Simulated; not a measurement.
# TePtSeN2: the cost of one run

Computed with an electronic-structure code (DFT PBE+D3(BJ), scalar-relativistic, plane waves, PAW, unless a step's input says otherwise).

2 further runs of the same task are left out: 2 set aside as unsound or not needed.

### 1 The starting structure

The structure is trigonal, space group P3m1 (No. 156). Conventional cell: a = 3.613 Å, b = 3.613 Å, c = 32.000 Å, α = 90.00°, β = 90.00°, γ = 120.00°. Pt (site symmetry 3m) has 3 Se at 2.59 Å and 3 Te at 2.59 Å as nearest neighbours. Se (site symmetry 3m) is surrounded by 3 Pt at 2.59 Å. Te (site symmetry 3m) has 3 Pt at 2.59 Å as nearest neighbours.

As a file:

```
Pt Se Te
1.0
     3.61338    0.00000    0.00000
    -1.80669    3.12928    0.00000
     0.00000    0.00000   32.00000
Pt Se Te
1 1 1
Direct
  0.00000 0.00000 0.50000
  0.33333 0.66667 0.54789
  0.66667 0.33333 0.45211
```

### 6 Setting up the map

Atoms count from 1 in the order of the input.

N2 is moved over the surface cell at a fixed height above a rigid substrate; the origin of the map has the adsorbate above Se2; the height is held at 2.90 Å.

First coordinate, position of N4 along the first surface vector, from above Se2: 6 values from 0.000 to 0.833, periodic. Second coordinate, position of N4 along the second surface vector, from above Se2: 6 values from 0.000 to 0.833, periodic.

Nothing else is relaxed. Points are written as (first, second).

The two vectors of the plane (Å): (3.847, 0.000, 0.000); (-1.923, 3.331, 0.000).

(The set-up runs are not shown.)

### 7 Grid point (0/6, 0/6) of the map's two axes

File input.yaml:

```yaml
crystal:
  lattice:
    - [3.8468047588, 0.0, 0.0]
    - [-1.9234023794, 3.3314306445, 0.0]
    - [0.0, 0.0, 21.2324597431]
  atoms:
    - { symbol: Pt, position: [0.0, 0.0, 0.2556925982] }
    - { symbol: Se, position: [0.3333333333, 0.6666666667, 0.3170833631] }
    - { symbol: Te, position: [0.6666666667, 0.3333333333, 0.1883907964] }
    - { symbol: "N", position: [0.3333333333, 0.6666666667, 0.4536666905] }
    - { symbol: "N", position: [0.3333333333, 0.6666666667, 0.5054741595] }
basis:
  ecutwfc: 420
kpoints:
  mp_grid: { grid: [9, 9, 1] }
hamiltonian:
  xc: pbe
  dispersion: d3bj
scf:
  occupations: { method: gaussian, width: 0.05 }
output:
  forces: true
  eigenvalues: true
efield:
  axis: 3
  dipole_correction: true
  ramp_width: 0.04
```

The run is started by

```console
dft run input.yaml --threads 1 --pin off --max-ram 3072MiB --backend cpu --events-out ev --progress --plain --runs-dir out
```

**Question.** How long does this run take on 1 thread of Arm Neoverse N1, shared host, and how much memory does it need?

About 24 s, with a peak of 0.48 GiB.
